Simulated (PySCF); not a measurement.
**CaI (SMILES [Ca][I]) at UBLYP/def2-TZVPP (core potential)**

What is the vertical ionisation energy of CaI at UBLYP/def2-TZVPP (core potential)? The job is set up through a Python script.

The calculation is run with PySCF 2.14.0.

2 further runs of the same task are left out: 2 set aside as unsound or not needed.

## (1) The system as given

CaI has 2 atoms, charge 0, and is taken as a doublet. SMILES: `[Ca][I]`. The coordinates come from a PBE0-D4/def2-TZVP relaxation.

Bond lengths: Ca1–I2 2.825 Å.

## (2) A single-point energy at UBLYP/def2-TZVPP (core potential)

Contents of calc.py:

```python
from pyscf import gto, dft

mol = gto.Mole()
mol.atom = [
    ('Ca', (-0.000000, -0.000000, 0.051180)),
    ('I', (0.000000, 0.000000, 2.876020)),
]
mol.max_memory = 1860
mol.charge = 0
mol.basis = 'def2-tzvpp'
mol.ecp = {'I': 'def2-svp'}
mol.spin = 1
mol.verbose = 3
mol.build()

mf = dft.UKS(mol, xc='blyp')
mf.conv_tol = 1e-10
mf.grids.level = 5
mf.kernel()
if not mf.converged:
    mf = mf.newton().run(mf.mo_coeff, mf.mo_occ)

e_tot = mf.e_tot
print('E(%s) = %.9f' % ('BLYP', e_tot))
```

Launch:

```console
OMP_NUM_THREADS=1 python calc.py
```

The program printed:

```text
WARN: HOMO -0.474309355704988 >= LUMO -0.474309355704992

WARN: HOMO -0.146763316283741 >= LUMO -0.146763316283695

WARN: HOMO -0.150173511941248 >= LUMO -0.150576429412983

converged SCF energy = -975.300955159887  <S^2> = 0.75017674  2S+1 = 2.0001767
E(BLYP) = -975.300955160
```

It took 29 s on 1 thread of Arm Neoverse V1, shared host; peak memory 0.41 GiB.

## (3) The singlet cation at the same level

Contents of job.py:

```python
from pyscf import gto, dft

mol = gto.Mole()
mol.atom = '''
Ca     0.000000     0.000000     0.051180
I      0.000000     0.000000     2.876020
'''
mol.verbose = 3
mol.ecp = {'I': 'def2-svp'}
mol.spin = 0
mol.charge = 1
mol.max_memory = 1860
mol.basis = 'def2-tzvpp'
mol.build()

myscf = dft.RKS(mol)
myscf.xc = 'blyp'
myscf.grids.level = 5
myscf.conv_tol = 1e-10
myscf.kernel()
if not myscf.converged:
    myscf = myscf.newton().run(myscf.mo_coeff, myscf.mo_occ)

e_final = myscf.e_tot
print('E(%s) = %.9f' % ('BLYP', e_final))
```

Launch:

```console
OMP_NUM_THREADS=1 python job.py
```

The program printed:

```text
converged SCF energy = -975.083173947448
E(BLYP) = -975.083173947
```

It took 13 s on 1 thread of Arm Neoverse V1, shared host; peak memory 0.4 GiB.

## (4) Results

Level: UBLYP/def2-TZVPP (core potential).

| quantity | value |
| --- | --- |
| doublet CaI: total energy | -975.30096 Eh |
| doublet CaI: dipole moment | 4.39 D |
| doublet CaI: HOMO energy (highest over α and β) | -3.70 eV |
| doublet CaI: LUMO energy (lowest over α and β) | -2.96 eV |
| doublet CaI: ⟨S²⟩ | 0.750 |
| singlet cation: total energy | -975.08317 Eh |
| singlet cation: HOMO energy | -10.12 eV |
| singlet cation: LUMO energy | -8.09 eV |
| singlet cation: HOMO–LUMO gap | 2.03 eV |
| vertical ionisation energy (to the singlet cation) | 5.926 eV |

In words: Removing an electron at fixed nuclei costs 5.93 eV (137 kcal/mol). Only the singlet of the ionised species was computed; a triplet could lie lower.
